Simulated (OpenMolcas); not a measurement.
**A workflow on C**

Wanted: a series of 9 runs (ROHF/6-31G*, CASSCF(4,4)/6-31G*, CASPT2(4,4)/6-31G*, CASPT2[IPEA 0](4,4)/6-31G*, SC-NEVPT2(4,4)/6-31G*, PC-NEVPT2(4,4)/6-31G*, MC-PDFT[tPBE](4,4)/6-31G*, MC-PDFT[ftPBE](4,4)/6-31G*, and more) of C. 

The calculation is run with OpenMolcas 26.06.

88 further runs of the same task are left out: 88 set aside as unsound or not needed.

## Step 1: The energy at ROHF/6-31G(d) (spherical functions) (run 1)

Input file geom.xyz:

```xyz
1

C      0.000000     0.000000     0.000000
```

Input file step1.input:

```
&GATEWAY
BasLib=$CurrDir
Coord=geom.xyz
Basis=6-31Gs
Group=NoSym
&SEWARD
&SCF
UHF
Spin=3
PrOrbitals=1 1
&RASSCF
FileOrb=$Project.UnaOrb
Spin=3
Nactel=2 0 0
Inactive=2
Ras2=2
OutOrbitals=Canonical
OrbListing=Nothing
```

The basis set 6-31G* is read from a file made from the Basis Set Exchange's data (not shown).

The run is started by

```sh
$ export MOLCAS_MEM=1860
$ pymolcas step1.input > step1.log
```

What it wrote:

```text
--- Start Module: gateway ---
[...]
--- Stop Module: gateway /rc=_RC_ALL_IS_WELL_ ---
[...]
      Basis functions           14
[...]
--- Start Module: scf ---
[...]
       Convergence after  19 Iterations
[...]
::    Total SCF energy                                -37.6805766559
[...]
      Total spin, S                                     1.0015693825
[...]
--- Stop Module: scf /rc=_RC_ALL_IS_WELL_ ---
--- Start Module: rasscf ---
[...]
      Number of active orbitals                  2
[...]
      Spin quantum number                      1.0
[...]
      Active orbitals                            2
[...]
      Number of CSFs                             1
[...]
      Number of root(s) required                 1
[...]
      Convergence after  7 iterations
[...]
      printout of CI-coefficients larger than  0.05 for root  1
      energy=     -37.676885
      conf/sym  11     Coeff  Weight
             1  uu   1.00000 1.00000
      Natural orbitals and occupation numbers for root  1
      sym 1:   1.000000   1.000000
      ************************************************************************************************************************
      *                                                    Final results                                                     *
[...]
::    RASSCF root number  1 Total energy:    -37.67688504
[...]
      Total electronic charge=    6.000000
      Total            charge=   -0.000000
[...]
      Dipole Moment (debye):
      Origin of the operator (angstrom)=    0.0000    0.0000    0.0000
                   X=  1.7919E-13               Y= -5.8079E-14               Z=  9.1153E-14           Total=  2.0926E-13
      Quadrupole Moment (debye*angstrom):
[...]
--- Stop Module: rasscf /rc=_RC_ALL_IS_WELL_ ---
[...]
```

Wall time 2.4 s (1 thread of Arm Neoverse V1, shared host); peak memory 0.37 GiB.

## Step 2: The C atom: a single-point energy at CASSCF(4,4)/6-31G(d) (spherical functions) (run 2)

geom.xyz is that of step 1.

Input file step2.inp:

```
* C CASSCF
&GATEWAY
BasLib=$CurrDir
Coord=geom.xyz
Basis=6-31Gs
Group=NoSym
&SEWARD
&RASSCF
FileOrb=$CurrDir/step1.RasOrb
Spin=3
Nactel=4 0 0
Inactive=1
Ras2=4
OrbListing=Nothing
```

The basis set 6-31G* is read from a file made from the Basis Set Exchange's data (not shown).

Run the same way, it converges to -37.69576 Eh (log not shown).

Runs 3 to 6 aren't shown in full; the table further down has their settings and results.

## Step 3: The C atom: a single-point energy at MC-PDFT[tPBE](4,4)/6-31G(d) (spherical functions) (run 7)

geom.xyz is that of step 2.

Input file step7.inp:

```
&GATEWAY
  BasLib=$CurrDir
  Coord=geom.xyz
  Basis=6-31Gs
  Group=NoSym

&SEWARD

&RASSCF
  FileOrb=$CurrDir/step2.RasOrb
  Spin=3
  Nactel=4 0 0
  Inactive=1
  Ras2=4
  OrbListing=Nothing

&MCPDFT
  KSDFT=T:PBE
```

The basis set 6-31G* is read from a file made from the Basis Set Exchange's data (not shown).

Run the same way, it converges to -37.78112 Eh (log not shown).

Run 8 isn't shown in full; the table further down has it.

## Step 4: The C atom: the energy at MRCI(4,4)/6-31G(d) (spherical functions) (run 9)

geom.xyz is that of step 3.

Input file step9.input:

```
* C MRCI

&GATEWAY
 BASLIB=$CurrDir
 COORD=geom.xyz
 BASIS=6-31Gs
 GROUP=NoSym

&SEWARD

&RASSCF
 FILEORB=$CurrDir/step2.RasOrb
 SPIN=3
 NACTEL=4 0 0
 INACTIVE=1
 RAS2=4
 ORBLISTING=Nothing

&MOTRA
 LUMORB
 FROZEN=1

&GUGA
 ELECTRONS=4
 SPIN=3
 INACTIVE=0
 ACTIVE=4
 CIALL=1

&MRCI
 SDCI
```

The basis set 6-31G* is read from a file made from the Basis Set Exchange's data (not shown).

Run the same way, it converges to -37.75131 Eh (log not shown).

## Step 5: All runs side by side

| run | level | active rule | inactive | energy (Eh) | dipole moment (D) of the reference | wall time |
| --- | --- | --- | --- | --- | --- | --- |
| 1 | ROHF/6-31G* (spherical functions) | – | – | -37.676885 | 0.00 | 2.4 s |
| 2 | CASSCF(4,4)/6-31G* (spherical functions) | full valence | 1 | -37.695762 | 0.00 | 1.7 s |
| 3 | CASPT2(4,4)/6-31G* (spherical functions) | full valence | 1 | -37.740606 | 0.00 | 1.7 s |
| 4 | CASPT2[IPEA 0](4,4)/6-31G* (spherical functions) | full valence | 1 | -37.744712 | 0.00 | 1.7 s |
| 5 | SC-NEVPT2(4,4)/6-31G* (spherical functions) | full valence | 1 | -37.739409 | 0.00 | 1.7 s |
| 6 | PC-NEVPT2(4,4)/6-31G* (spherical functions) | full valence | 1 | -37.739468 | 0.00 | 1.7 s |
| 7 | MC-PDFT[tPBE](4,4)/6-31G* (spherical functions) | full valence | 1 | -37.781122 | 0.00 | 1.8 s |
| 8 | MC-PDFT[ftPBE](4,4)/6-31G* (spherical functions) | full valence | 1 | -37.792523 | 0.00 | 1.9 s |
| 9 | MRCI(4,4)/6-31G* (spherical functions) | full valence | 1 | -37.751312 | 0.00 | 1.8 s |

## Step 6: Outcome

```
                                     quantity         value
                  C atom, run 9: total energy  -37.75131 Eh
C atom, run 9: dipole moment (CASSCF density)        0.00 D
```

In words: Below the ROHF energy at the same shape and in the same basis (6-31G*): CASSCF(4,4) -18.9 mEh; CASPT2(4,4) -63.7 mEh; CASPT2[IPEA 0](4,4) -67.8 mEh; SC-NEVPT2(4,4) -62.5 mEh; PC-NEVPT2(4,4) -62.6 mEh; MRCI(4,4) -74.4 mEh. Active-space methods hold only the correlation inside their space unless a perturbation or CI step follows. All runs together took 16 s, the longest 2.4 s.
